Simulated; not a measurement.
# Ti2ZnN: one candidate structure, part 2 of 3

Aim: relax Ti2ZnN from this start, CaFeO2 type (P4/mmm, No. 123), and see where it ends.

DFT PBE, scalar-relativistic, plane waves, PAW. Earlier steps stand in the parts before.

**3. A loose first relaxation**

input.yaml reads:

```yaml
crystal:
  lattice:
    - [3.8417926222, 0.0, 0.0]
    - [0.0, 3.8417926222, 0.0]
    - [0.0, 0.0, 3.3120883539]
  atoms:
    - { symbol: Ti, position: [0.5, 0.0, 0.0] }
    - { symbol: Ti, position: [0.0, 0.5, 0.0] }
    - { symbol: Zn, position: [0.5, 0.5, 0.5] }
    - { symbol: "N", position: [0.0, 0.0, 0.0] }
basis:
  ecutwfc: 420
kpoints:
  mp_grid: { grid: [4, 4, 6] }
hamiltonian:
  xc: pbe
scf:
  occupations: { method: gaussian, width: 0.1 }
  lower_state_search: "off"
output:
  forces: true
  stress: true
  eigenvalues: true
relax:
  adjacent_minimum: "off"
  f_tol: 0.04
  max_steps: 70
  cell: { stress_tol: 0.4 }
```

Started as:

```
$ dft run input.yaml --threads 1 --pin off --max-ram 2560MiB --backend cpu --events-out ev --progress --plain --runs-dir out
```

Log:

```text
Warning: RAYON_NUM_THREADS=1 ignored (pool sized by the plan → 1); use --threads N
Engine: dft, x86_64-unknown-linux-gnu
Pseudopotentials: kind: paw
Pseudopotential: Ti, paw, valence charge 12, recommended cutoff 420 eV (normal), Ti.paw
Pseudopotential: Zn, paw, valence charge 12, recommended cutoff 420 eV (normal), Zn.paw
Pseudopotential: N, paw, valence charge 5, recommended cutoff 420 eV (normal), N.paw
Functional definition: PBE
  parameter kappa = 0.804
  parameter beta = 0.06672455060314922
  exchange = pbe_x(kappa = kappa, mu = beta*pi^2/3)
  correlation = pbe_c(beta = beta)
Crystal: 4 atoms, lattice volume = 48.884 Å³
Basis set: ecut = 420 eV, 955 PW (Γ), exchange–correlation on 54×54×48 points (8 copies of the dense FFT grid, shifted against one another)
Bands: 25, of which v1, the nominal top of the filled ones, is band 21 counted from 1 (20 counted from 0)
Symmetry: 16 space group operations
Space group: P4/mmm (ITA 123), of the structure as read, at distance tolerance 3.7e-5 Å
k-points: 24 of 96
Non-local potential: Ti, projectors of the file, l = 0: 3, l = 1: 2, l = 2: 3, l = 3: 1
Non-local potential: Zn, projectors of the file, l = 0: 2, l = 1: 2, l = 2: 3, l = 3: 1
Non-local potential: N, projectors of the file, l = 0: 2, l = 1: 2, l = 2: 1
PAW form: soft (Blöchl's): semilocal exchange-correlation on the pseudo side does not see the compensation charge
PAW one-centre angular grid: Ti, 590 points (default); XC on 64 Gauss nodes
PAW one-centre angular grid: Zn, 590 points (default); XC on 64 Gauss nodes
PAW one-centre angular grid: N, 110 points (default); XC on 64 Gauss nodes
Initial density: superposition of atomic densities (neutral atoms: chi_scale 0, normalization atom), corrected by the library's trained network
Initial wavefunctions: pseudopotential atomic-orbital guess
Functional: x = pbe(κ = 0.804, μ = 0.2195149727645171), c = pbe(β = 0.06672455060314922)
SCF iter   1: F=—  HF=-8703.217000 eV  |F-HF|=—  |Δ(HF+E_count)|=         —  Δρ=1.09e-2  dr2=6.72e-2  ethr=1.77e-3  ⟨swp⟩=4.7  Hψ=2557  notcnv=0
preconditioner: auto → Kerker (q_TF=auto, 2.649 Å⁻¹)  [metal: Δε(μ)=0.065 eV  Ē_g=7.379 eV  σ=0.100 eV  W_gap=0.34  n_scr=18 (ndim 8)  ℏωp=26.6 eV  f_vac=0.000  D(μ)=2.53/eV (n_scr^D=26)]
SCF iter   2: F=—  HF=-8703.205108 eV  |F-HF|=—  |Δ(HF+E_count)|=   1.19e-2  Δρ=5.46e-3  dr2=1.71e-2  ethr=1.64e-4  ⟨swp⟩=2.0  Hψ=881  notcnv=0  defer=6
SCF iter   3: F=—  HF=-8703.201938 eV  |F-HF|=—  |Δ(HF+E_count)|=   3.17e-3  Δρ=1.43e-3  dr2=1.08e-3  ethr=4.17e-5  ⟨swp⟩=2.0  Hψ=737  notcnv=0  defer=6
SCF iter   4: F=—  HF=-8703.201789 eV  |F-HF|=—  |Δ(HF+E_count)|=   1.49e-4  Δρ=8.40e-4  dr2=1.80e-4  ethr=2.63e-6  ⟨swp⟩=2.0  Hψ=874  notcnv=0  defer=6
SCF iter   5: F=—  HF=-8703.201710 eV  |F-HF|=—  |Δ(HF+E_count)|=   7.92e-5  Δρ=2.00e-4  dr2=2.74e-5  ethr=4.38e-7  ⟨swp⟩=2.0  Hψ=742  notcnv=0  defer=6
SCF iter   6: F=—  HF=-8703.201421 eV  |F-HF|=—  |Δ(HF+E_count)|=   2.89e-4  Δρ=7.96e-5  dr2=2.99e-6  ethr=6.68e-8  ⟨swp⟩=2.4  Hψ=977  notcnv=0  defer=6
SCF iter   7: F=—  HF=-8703.201421 eV  |F-HF|=—  |Δ(HF+E_count)|=   5.34e-7  Δρ=1.92e-5  dr2=2.85e-7  ethr=7.29e-9  ⟨swp⟩=2.2  Hψ=898  notcnv=0  defer=6
SCF iter   8: F=-8703.201421 eV  HF=-8703.201421 eV  |F-HF|=2.53e-8  |Δ(HF+E_count)|=   4.93e-8  Δρ=8.45e-6  dr2=5.15e-8  ethr=2.44e-10  ⟨swp⟩=5.0  Hψ=2141  notcnv=0
SCF 1 converged in 8 iterations: F = -8703.201421 eV  dr2 = 5.15e-8
relax step   1: F+E_penalty+E_count = -8703.20142057 eV  Δ(F+E_penalty+E_count) = +0.000e0 eV  max|allowed force component| = 3.160e-29 eV/Å  Δτ_max = 0.0000 Å  P = +38.429 GPa  Ω = 48.884 Å³  (8 SCF iters, dr2 threshold 1.00e-7 eV, accepted)
Crystal: 4 atoms, lattice volume = 55.453 Å³
Basis set: ecut = 420 eV, 1067 PW (Γ), exchange–correlation on 54×54×48 points (8 copies of the dense FFT grid, shifted against one another)
Initial density: handed on by an earlier stage of this run
Initial wavefunctions: those handed on with the density
iter 1 solved again at ethr=7.26e-4 eV; its pass at ethr=3.10e-3 eV (dr2=2.98e-1 eV) is discarded
SCF iter   1: F=—  HF=-8704.169535 eV  |F-HF|=—  |Δ(HF+E_count)|=         —  Δρ=2.25e-2  dr2=3.00e-1  ethr=7.26e-4  ⟨swp⟩=1.0  Hψ=3711  notcnv=0
preconditioner: auto → Resta (q_TF=auto, 2.594 Å⁻¹)  ε∞=13.8  [insulator: Δε(μ)=0.112 eV  Ē_g=6.982 eV  σ=0.100 eV  W_gap=0.50  n_scr=18 (ndim 8)  ℏωp=24.9 eV  f_vac=0.005  D(μ)=2.72/eV (n_scr^D=26)  ε∞_Penn≈13.8]
SCF iter   2: F=—  HF=-8704.109488 eV  |F-HF|=—  |Δ(HF+E_count)|=   6.00e-2  Δρ=5.39e-3  dr2=2.59e-2  ethr=7.26e-4  ⟨swp⟩=2.2  Hψ=1004  notcnv=0
preconditioner: auto → Kerker (q_TF=auto, 2.594 Å⁻¹)  [metal: Δε(μ)=0.049 eV  Ē_g=6.838 eV  σ=0.100 eV  W_gap=0.27  n_scr=18 (ndim 8)  ℏωp=24.9 eV  f_vac=0.001  D(μ)=2.97/eV (n_scr^D=26)]
SCF iter   3: F=—  HF=-8704.101220 eV  |F-HF|=—  |Δ(HF+E_count)|=   8.27e-3  Δρ=4.18e-3  dr2=1.21e-2  ethr=6.31e-5  ⟨swp⟩=2.0  Hψ=924  notcnv=0
SCF iter   4: F=—  HF=-8704.098987 eV  |F-HF|=—  |Δ(HF+E_count)|=   2.23e-3  Δρ=1.68e-3  dr2=2.23e-3  ethr=2.95e-5  ⟨swp⟩=2.0  Hψ=805  notcnv=0
SCF iter   5: F=—  HF=-8704.099052 eV  |F-HF|=—  |Δ(HF+E_count)|=   6.48e-5  Δρ=7.88e-4  dr2=6.72e-4  ethr=5.43e-6  ⟨swp⟩=2.0  Hψ=824  notcnv=0
SCF iter   6: F=—  HF=-8704.099032 eV  |F-HF|=—  |Δ(HF+E_count)|=   1.96e-5  Δρ=3.01e-4  dr2=8.54e-5  ethr=1.64e-6  ⟨swp⟩=2.0  Hψ=763  notcnv=0
SCF iter   7: F=—  HF=-8704.098701 eV  |F-HF|=—  |Δ(HF+E_count)|=   3.31e-4  Δρ=1.43e-4  dr2=1.21e-5  ethr=2.08e-7  ⟨swp⟩=2.0  Hψ=873  notcnv=0
SCF iter   8: F=-8704.098704 eV  HF=-8704.098704 eV  |F-HF|=1.55e-8  |Δ(HF+E_count)|=   2.33e-6  Δρ=2.38e-5  dr2=3.09e-7  ethr=9.76e-10  ⟨swp⟩=5.4  Hψ=3117  notcnv=0
SCF 2 converged in 8 iterations: F = -8704.098704 eV  dr2 = 3.09e-7
relax step   2: F+E_penalty+E_count = -8704.09870381 eV  Δ(F+E_penalty+E_count) = -8.973e-1 eV  max|allowed force component| = 2.067e-28 eV/Å  Δτ_max = 0.0000 Å  P = +9.802 GPa  Ω = 55.453 Å³  energy of the carried Pulay correction = -8.780e-3 eV  (8 SCF iters, dr2 threshold 4.00e-7 eV, accepted)
Crystal: 4 atoms, lattice volume = 58.075 Å³
Basis set: ecut = 420 eV, 1107 PW (Γ), exchange–correlation on 54×54×48 points (8 copies of the dense FFT grid, shifted against one another)
iter 1 solved again at ethr=8.45e-5 eV; its pass at ethr=3.10e-3 eV (dr2=3.46e-2 eV) is discarded
SCF iter   1: F=—  HF=-8704.196883 eV  |F-HF|=—  |Δ(HF+E_count)|=         —  Δρ=7.53e-3  dr2=3.50e-2  ethr=8.45e-5  ⟨swp⟩=1.2  Hψ=3868  notcnv=0
preconditioner: auto → Kerker (q_TF=auto, 2.574 Å⁻¹)  [metal: Δε(μ)=0.032 eV  Ē_g=6.676 eV  σ=0.100 eV  W_gap=0.18  n_scr=18 (ndim 8)  ℏωp=24.4 eV  f_vac=0.000  D(μ)=3.19/eV (n_scr^D=30)]
SCF iter   2: F=—  HF=-8704.190166 eV  |F-HF|=—  |Δ(HF+E_count)|=   6.72e-3  Δρ=1.94e-3  dr2=3.70e-3  ethr=8.45e-5  ⟨swp⟩=2.0  Hψ=866  notcnv=0
SCF iter   3: F=—  HF=-8704.189094 eV  |F-HF|=—  |Δ(HF+E_count)|=   1.07e-3  Δρ=1.42e-3  dr2=1.52e-3  ethr=9.03e-6  ⟨swp⟩=2.1  Hψ=839  notcnv=0
SCF iter   4: F=—  HF=-8704.188793 eV  |F-HF|=—  |Δ(HF+E_count)|=   3.01e-4  Δρ=5.95e-4  dr2=2.72e-4  ethr=3.71e-6  ⟨swp⟩=2.0  Hψ=810  notcnv=0
SCF iter   5: F=—  HF=-8704.188468 eV  |F-HF|=—  |Δ(HF+E_count)|=   3.25e-4  Δρ=2.71e-4  dr2=8.27e-5  ethr=6.62e-7  ⟨swp⟩=2.1  Hψ=948  notcnv=0
SCF iter   6: F=—  HF=-8704.188467 eV  |F-HF|=—  |Δ(HF+E_count)|=   3.36e-7  Δρ=1.00e-4  dr2=1.18e-5  ethr=2.02e-7  ⟨swp⟩=2.0  Hψ=721  notcnv=0
SCF iter   7: F=—  HF=-8704.188469 eV  |F-HF|=—  |Δ(HF+E_count)|=   1.21e-6  Δρ=5.13e-5  dr2=1.65e-6  ethr=2.88e-8  ⟨swp⟩=2.0  Hψ=871  notcnv=0
SCF iter   8: F=-8704.188469 eV  HF=-8704.188469 eV  |F-HF|=9.61e-9  |Δ(HF+E_count)|=   2.64e-7  Δρ=9.51e-6  dr2=5.26e-8  ethr=9.76e-10  ⟨swp⟩=6.9  Hψ=2801  notcnv=0
SCF 3 converged in 8 iterations: F = -8704.188469 eV  dr2 = 5.26e-8
relax step   3: F+E_penalty+E_count = -8704.18846884 eV  Δ(F+E_penalty+E_count) = -8.977e-2 eV  max|allowed force component| = 1.307e-29 eV/Å  Δτ_max = 0.0000 Å  P = +1.962 GPa  Ω = 58.075 Å³  energy of the carried Pulay correction = -1.199e-2 eV  (8 SCF iters, dr2 threshold 4.00e-7 eV, accepted)
Crystal: 4 atoms, lattice volume = 58.773 Å³
Basis set: ecut = 420 eV, 1163 PW (Γ), exchange–correlation on 54×54×48 points (8 copies of the dense FFT grid, shifted against one another)
iter 1 solved again at ethr=6.40e-6 eV; its pass at ethr=3.10e-3 eV (dr2=2.62e-3 eV) is discarded
SCF iter   1: F=—  HF=-8704.192918 eV  |F-HF|=—  |Δ(HF+E_count)|=         —  Δρ=1.85e-3  dr2=2.08e-3  ethr=6.40e-6  ⟨swp⟩=2.0  Hψ=3355  notcnv=0
preconditioner: auto → Kerker (q_TF=auto, 2.569 Å⁻¹)  [metal: Δε(μ)=0.033 eV  Ē_g=6.593 eV  σ=0.100 eV  W_gap=0.18  n_scr=18 (ndim 8)  ℏωp=24.2 eV  f_vac=0.000  D(μ)=3.33/eV (n_scr^D=30)]
SCF iter   2: F=—  HF=-8704.192529 eV  |F-HF|=—  |Δ(HF+E_count)|=   3.89e-4  Δρ=4.77e-4  dr2=2.21e-4  ethr=5.08e-6  ⟨swp⟩=2.0  Hψ=850  notcnv=0
SCF iter   3: F=—  HF=-8704.192143 eV  |F-HF|=—  |Δ(HF+E_count)|=   3.86e-4  Δρ=3.52e-4  dr2=9.32e-5  ethr=5.40e-7  ⟨swp⟩=2.1  Hψ=836  notcnv=0
SCF iter   4: F=—  HF=-8704.192125 eV  |F-HF|=—  |Δ(HF+E_count)|=   1.84e-5  Δρ=1.48e-4  dr2=1.72e-5  ethr=2.27e-7  ⟨swp⟩=2.0  Hψ=815  notcnv=0
SCF iter   5: F=—  HF=-8704.192124 eV  |F-HF|=—  |Δ(HF+E_count)|=   6.49e-7  Δρ=6.79e-5  dr2=5.29e-6  ethr=4.19e-8  ⟨swp⟩=2.0  Hψ=829  notcnv=0
SCF iter   6: F=—  HF=-8704.192124 eV  |F-HF|=—  |Δ(HF+E_count)|=   6.98e-8  Δρ=2.48e-5  dr2=6.89e-7  ethr=1.29e-8  ⟨swp⟩=2.0  Hψ=748  notcnv=0
SCF iter   7: F=-8704.192124 eV  HF=-8704.192124 eV  |F-HF|=1.93e-8  |Δ(HF+E_count)|=   8.75e-8  Δρ=1.28e-5  dr2=1.04e-7  ethr=9.76e-10  ⟨swp⟩=6.3  Hψ=2756  notcnv=0
SCF 4 converged in 7 iterations: F = -8704.192124 eV  dr2 = 1.04e-7
relax step   4: F+E_penalty+E_count = -8704.19212397 eV  Δ(F+E_penalty+E_count) = -3.655e-3 eV  max|allowed force component| = 2.020e-28 eV/Å  Δτ_max = 0.0000 Å  P = +0.142 GPa  Ω = 58.773 Å³  energy of the carried Pulay correction = -1.282e-2 eV  (7 SCF iters, dr2 threshold 4.00e-7 eV, accepted)
Basis set: ecut = 420 eV, 1163 PW (Γ), exchange–correlation on 60×60×48 points (8 copies of the dense FFT grid, shifted against one another)
Initial wavefunctions: pseudopotential atomic-orbital guess (no wavefunctions were taken with the density)
iter 1 solved again at ethr=4.64e-7 eV; its pass at ethr=3.10e-3 eV (dr2=1.90e-4 eV) is discarded
SCF iter   1: F=—  HF=-8704.221159 eV  |F-HF|=—  |Δ(HF+E_count)|=         —  Δρ=1.54e-3  dr2=1.73e-4  ethr=4.64e-7  ⟨swp⟩=2.5  Hψ=3890  notcnv=0
preconditioner: auto → Kerker (q_TF=auto, 2.569 Å⁻¹)  [metal: Δε(μ)=0.024 eV  Ē_g=6.582 eV  σ=0.100 eV  W_gap=0.13  n_scr=18 (ndim 8)  ℏωp=24.2 eV  f_vac=0.000  D(μ)=3.36/eV (n_scr^D=30)]
SCF iter   2: F=—  HF=-8704.223742 eV  |F-HF|=—  |Δ(HF+E_count)|=   2.58e-3  Δρ=7.55e-4  dr2=2.26e-5  ethr=4.21e-7  ⟨swp⟩=2.0  Hψ=864  notcnv=0
SCF iter   3: F=—  HF=-8704.224578 eV  |F-HF|=—  |Δ(HF+E_count)|=   8.36e-4  Δρ=2.01e-4  dr2=3.72e-6  ethr=5.50e-8  ⟨swp⟩=2.0  Hψ=866  notcnv=0
SCF iter   4: F=—  HF=-8704.224624 eV  |F-HF|=—  |Δ(HF+E_count)|=   4.60e-5  Δρ=3.67e-5  dr2=5.06e-7  ethr=9.07e-9  ⟨swp⟩=2.0  Hψ=901  notcnv=0
SCF iter   5: F=—  HF=-8704.224624 eV  |F-HF|=—  |Δ(HF+E_count)|=   2.67e-7  Δρ=1.01e-5  dr2=2.99e-8  ethr=1.23e-9  ⟨swp⟩=2.0  Hψ=874  notcnv=0
SCF iter   6: F=—  HF=-8704.224624 eV  |F-HF|=—  |Δ(HF+E_count)|=   7.39e-8  Δρ=4.31e-6  dr2=1.15e-8  ethr=7.29e-11  ⟨swp⟩=2.0  Hψ=848  notcnv=0
SCF iter   7: F=-8704.224624 eV  HF=-8704.224624 eV  |F-HF|=2.04e-10  |Δ(HF+E_count)|=   1.53e-8  Δρ=1.43e-6  dr2=2.45e-9  ethr=6.24e-12  ⟨swp⟩=2.9  Hψ=2141  notcnv=0
SCF 5 converged in 7 iterations: F = -8704.224624 eV  dr2 = 2.45e-9
relax step   5: F+E_penalty+E_count = -8704.22462409 eV  Δ(F+E_penalty+E_count) = -3.250e-2 eV  max|allowed force component| = 2.183e-28 eV/Å  Δτ_max = 0.0000 Å  P = +0.957 GPa  Ω = 58.773 Å³  stress off target by 9.66e-1 GPa  SCF on the basis re-selected at this cell (its energy is not comparable with the rows above)  (7 SCF iters)
basis re-selected at this cell: Δ(F+E_penalty+E_count) = -3.250e-2 eV, ΔP = +0.815 GPa vs the last step (what re-selecting the basis moved, of the pressure what is left beyond the Pulay correction that the steps carried, after the strain that the cell walked since its last selection, with what the two solves' SCF thresholds leave and, on support functions, any second-order correction that the steps lacked; it is no measure of the basis error at this ecutwfc). The dense FFT grid was sized anew with the basis: this SCF ran on 30×30×24 points, the steps before it on 27×27×24, so part of this shift can come from that change (see relax.cell in the input reference). This SCF's stress stands 9.66e-1 GPa from its target on what of the cell is left free (relax.cell.stress_tol is 4.00e-1 GPa) and its largest allowed force component is 2.18e-28 eV/Å (relax.f_tol is 4.00e-2 eV/Å): not within both, so this SCF does not close the relaxation
Crystal: 4 atoms, lattice volume = 59.250 Å³
Basis set: ecut = 420 eV, 1179 PW (Γ), exchange–correlation on 60×60×48 points (8 copies of the dense FFT grid, shifted against one another)
iter 1 solved again at ethr=1.12e-6 eV; its pass at ethr=3.10e-3 eV (dr2=4.58e-4 eV) is discarded
SCF iter   1: F=—  HF=-8704.225862 eV  |F-HF|=—  |Δ(HF+E_count)|=         —  Δρ=1.00e-3  dr2=4.08e-4  ethr=1.12e-6  ⟨swp⟩=2.0  Hψ=3267  notcnv=0
preconditioner: auto → Kerker (q_TF=auto, 2.566 Å⁻¹)  [metal: Δε(μ)=0.016 eV  Ē_g=6.561 eV  σ=0.100 eV  W_gap=0.09  n_scr=18 (ndim 8)  ℏωp=24.1 eV  f_vac=0.000  D(μ)=3.44/eV (n_scr^D=30)]
SCF iter   2: F=—  HF=-8704.225784 eV  |F-HF|=—  |Δ(HF+E_count)|=   7.84e-5  Δρ=2.68e-4  dr2=4.99e-5  ethr=9.95e-7  ⟨swp⟩=2.0  Hψ=790  notcnv=0
SCF iter   3: F=—  HF=-8704.225752 eV  |F-HF|=—  |Δ(HF+E_count)|=   3.14e-5  Δρ=2.33e-4  dr2=3.59e-5  ethr=1.22e-7  ⟨swp⟩=2.0  Hψ=735  notcnv=0
SCF iter   4: F=—  HF=-8704.225747 eV  |F-HF|=—  |Δ(HF+E_count)|=   5.46e-6  Δρ=8.83e-5  dr2=5.77e-6  ethr=8.76e-8  ⟨swp⟩=2.0  Hψ=736  notcnv=0
SCF iter   5: F=—  HF=-8704.225747 eV  |F-HF|=—  |Δ(HF+E_count)|=   3.85e-7  Δρ=4.36e-5  dr2=2.31e-6  ethr=1.41e-8  ⟨swp⟩=2.0  Hψ=875  notcnv=0
SCF iter   6: F=-8704.225747 eV  HF=-8704.225747 eV  |F-HF|=2.14e-8  |Δ(HF+E_count)|=   2.52e-7  Δρ=1.49e-5  dr2=1.58e-7  ethr=9.76e-10  ⟨swp⟩=2.9  Hψ=2189  notcnv=0
SCF 6 converged in 6 iterations: F = -8704.225747 eV  dr2 = 1.58e-7
relax step   6: F+E_penalty+E_count = -8704.22574694 eV  Δ(F+E_penalty+E_count) = -1.123e-3 eV  max|allowed force component| = 8.421e-29 eV/Å  Δτ_max = 0.0000 Å  P = +0.099 GPa  Ω = 59.250 Å³  energy of the carried Pulay correction = -5.557e-4 eV  (6 SCF iters, dr2 threshold 4.00e-7 eV, accepted)
iter 1 solved again at ethr=1.98e-8 eV; its pass at ethr=3.10e-3 eV (dr2=8.11e-6 eV) is discarded
SCF iter   1: F=—  HF=-8704.226136 eV  |F-HF|=—  |Δ(HF+E_count)|=         —  Δρ=1.83e-4  dr2=6.15e-7  ethr=1.98e-8  ⟨swp⟩=3.2  Hψ=4102  notcnv=0
preconditioner: auto → Kerker (q_TF=auto, 2.566 Å⁻¹)  [metal: Δε(μ)=0.017 eV  Ē_g=6.550 eV  σ=0.100 eV  W_gap=0.10  n_scr=18 (ndim 8)  ℏωp=24.1 eV  f_vac=0.000  D(μ)=3.44/eV (n_scr^D=30)]
SCF iter   2: F=—  HF=-8704.226217 eV  |F-HF|=—  |Δ(HF+E_count)|=   8.16e-5  Δρ=9.48e-5  dr2=2.60e-7  ethr=1.50e-9  ⟨swp⟩=2.0  Hψ=1084  notcnv=0
SCF iter   3: F=—  HF=-8704.226251 eV  |F-HF|=—  |Δ(HF+E_count)|=   3.35e-5  Δρ=1.47e-5  dr2=5.45e-8  ethr=6.34e-10  ⟨swp⟩=2.0  Hψ=837  notcnv=0
SCF iter   4: F=—  HF=-8704.226251 eV  |F-HF|=—  |Δ(HF+E_count)|=   4.90e-7  Δρ=6.03e-6  dr2=1.64e-8  ethr=1.33e-10  ⟨swp⟩=2.0  Hψ=843  notcnv=0
SCF iter   5: F=—  HF=-8704.226251 eV  |F-HF|=—  |Δ(HF+E_count)|=   7.34e-8  Δρ=2.92e-6  dr2=6.02e-9  ethr=3.99e-11  ⟨swp⟩=2.0  Hψ=837  notcnv=0
SCF iter   6: F=-8704.226251 eV  HF=-8704.226251 eV  |F-HF|=6.11e-10  |Δ(HF+E_count)|=   6.17e-9  Δρ=1.28e-6  dr2=1.56e-9  ethr=6.24e-12  ⟨swp⟩=4.1  Hψ=1994  notcnv=0
SCF 7 converged in 6 iterations: F = -8704.226251 eV  dr2 = 1.56e-9
relax step   7: F+E_penalty+E_count = -8704.22625130 eV  Δ(F+E_penalty+E_count) = -5.044e-4 eV  max|allowed force component| = 6.350e-29 eV/Å  Δτ_max = 0.0000 Å  P = +0.098 GPa  Ω = 59.250 Å³  stress off target by 2.46e-1 GPa  SCF on the basis re-selected at this cell (its energy is not comparable with the rows above)  (6 SCF iters)
basis re-selected at this cell: Δ(F+E_penalty+E_count) = -5.044e-4 eV, ΔP = -0.001 GPa vs the last step (what re-selecting the basis moved, of the pressure what is left beyond the Pulay correction that the steps carried, after the strain that the cell walked since its last selection, with what the two solves' SCF thresholds leave and, on support functions, any second-order correction that the steps lacked; it is no measure of the basis error at this ecutwfc). This SCF's stress stands 2.46e-1 GPa from its target on what of the cell is left free (relax.cell.stress_tol is 4.00e-1 GPa) and its largest allowed force component is 6.35e-29 eV/Å (relax.f_tol is 4.00e-2 eV/Å): within both
SCF converged after 6 iterations
Free energy (F): -8704.226251 eV
Harris-Foulkes:  -8704.226251 eV  (|F-HF|=6.11e-10)
Internal energy: -8704.209049 eV  (E = F + TS)
E sigma→0 (E₀):  -8704.217650 eV
Entropy (-TS):   -0.017203 eV (-4.301 meV/atom)
Fermi energy:    11.090287 eV
--- Per-component energies (eV) ---
  E_band       = -301.270462
  E_kinetic    = 804.896972
  E_local      = -3631.322628  (includes V_loc(G=0)·N_el)
  E_nonlocal   = 665.673131
  E_hartree    = 1487.997906
  E_xc         = -393.889343
  E_vxc        = -374.315431  (∫ρ·V_xc dr)
  E_paw        = -4041.051531  (= ΣΔE_a)
  E_vpaw       = -742.200169  (= ΣTr[D̂ρ^β])
  E_aug_tail   = 0.000002  (compensation charges beyond the density's cutoff)
  E_ewald      = -3596.513557
  E_smearing   = -0.017203  (= −TS)
  E_closure    = 0.000000  (closes the sum)
  Σ components = -8704.226251   (vs F -8704.226251, Δ=0.00e0)
--- Forces (eV/Å), atoms counted from 1 ---
  atom   1  Ti     0.00000000    -0.00000000    -0.00000000
  atom   2  Ti    -0.00000000     0.00000000     0.00000000
  atom   3  Zn    -0.00000000    -0.00000000    -0.00000000
  atom   4  N      0.00000000     0.00000000     0.00000000
  max |Σ_I F_I| component: 1.15e-28 eV/Å
--- Stress (GPa, compression-positive) ---
        0.024174       0.000000      -0.000000
        0.000000       0.024174      -0.000000
       -0.000000      -0.000000       0.246414
  P = ⅓ Tr σ = 0.0983 GPa (0.983 kbar)
--- Band table (eV; the first three rows and the last of 24) ---
  k-point 0: bands = ["-45.8244", "-45.7285", "-22.2203", "-22.2203", "-22.1028", "-22.0191", "-21.8611", "-21.8611", "-3.2820", "3.8836", "4.0902", "4.1266", "4.1266", "4.2645", "4.8956", "8.7432", "8.7432", "9.7127", "10.2168", "10.3860", "11.9331", "11.9936", "11.9936", "13.3694", "13.3694"]
  k-point 1: bands = ["-45.8236", "-45.7279", "-22.2192", "-22.2192", "-22.1157", "-22.0293", "-21.8605", "-21.8605", "-3.2341", "4.0180", "4.1148", "4.1373", "4.1373", "4.2762", "5.0728", "8.8074", "8.8074", "9.1063", "10.2238", "10.7424", "11.3758", "11.3758", "12.2620", "13.2072", "13.2072"]
  k-point 2: bands = ["-45.8220", "-45.7265", "-22.2169", "-22.2169", "-22.1414", "-22.0498", "-21.8592", "-21.8592", "-3.1367", "4.1596", "4.1596", "4.1623", "4.2242", "4.2995", "5.6808", "8.2046", "8.9914", "8.9914", "10.2381", "10.4726", "10.4726", "10.7704", "12.9706", "12.9706", "13.0679"]
  k-point 23: bands = ["-45.7727", "-45.7727", "-22.3298", "-22.2698", "-22.1030", "-22.1030", "-21.8443", "-21.7691", "-1.6907", "4.0046", "4.0046", "4.1276", "4.2206", "4.3902", "6.1574", "6.1574", "7.0250", "7.0926", "10.6455", "11.6831", "11.6831", "11.8479", "11.8479", "13.2229", "13.3976"]
--- Relaxed structure (5 steps of the walk, 5 accepted, 2 SCFs on fresh bases) ---
  F+E_penalty+E_count = -8704.22625130 eV   max|allowed force component| = 6.350e-29 eV/Å   (the final SCF, on the basis selected at the relaxed cell)
  cell:  # Å, volume = 59.2503 Å³
    - [4.076127873720395, 4.553028183369182e-34, 0.0]
    - [4.553028183369182e-34, 4.076127873720395, 0.0]
    - [0.0, 0.0, 3.566109423194166]
  atoms:
    - { symbol: Ti, position: [0.49999999999999994, 1.7796298994543178e-36, 0.0] }
    - { symbol: Ti, position: [2.327096531321697e-35, 0.49999999999999994, 0.0] }
    - { symbol: Zn, position: [0.49999999999999994, 0.49999999999999994, 0.5] }
    - { symbol: N, position: [-4.310735583659948e-35, -1.5539729811912525e-36, 0.0] }
```

Wall time 13 s (1 thread of Oxide Virtual Turin-like (Zen 5), shared host); peak memory 0.42 GiB.

Relaxation path:

```
step  E - E(step 1) (eV/cell)  largest force component (eV/Å)  pressure (GPa)  volume (Å³)
   1                   0.0000                          0.0000           38.43        48.88
   2                  -0.8973                          0.0000            9.80        55.45
   3                  -0.9870                          0.0000            1.96        58.07
   4                  -0.9907                          0.0000            0.14        58.77
   5                  -1.0232                          0.0000            0.96        58.77
   6                  -1.0243                          0.0000            0.10        59.25
   7                  -1.0248                          0.0000            0.10        59.25
```

Step 1 is the start. Steps 5, 7 each repeat the geometry before them on a plane-wave basis chosen anew, so the energy can jump there without any move.

|  | before | after | change |
| --- | --- | --- | --- |
| a (Å) | 3.842 | 4.076 | +6.1 % |
| b (Å) | 3.842 | 4.076 | +6.1 % |
| c (Å) | 3.312 | 3.566 | +7.7 % |
| volume (Å³/atom) | 12.22 | 14.81 | +21.2 % |
| shortest distance (Å) | 1.921 | 2.038 | +6.1 % |
| space group (0.01 Å) | P4/mmm | P4/mmm | same |

Forces and stress were held to the start's 16 operations: a distortion of lower symmetry was not tested.

(Part 2 of 3 ends here.)
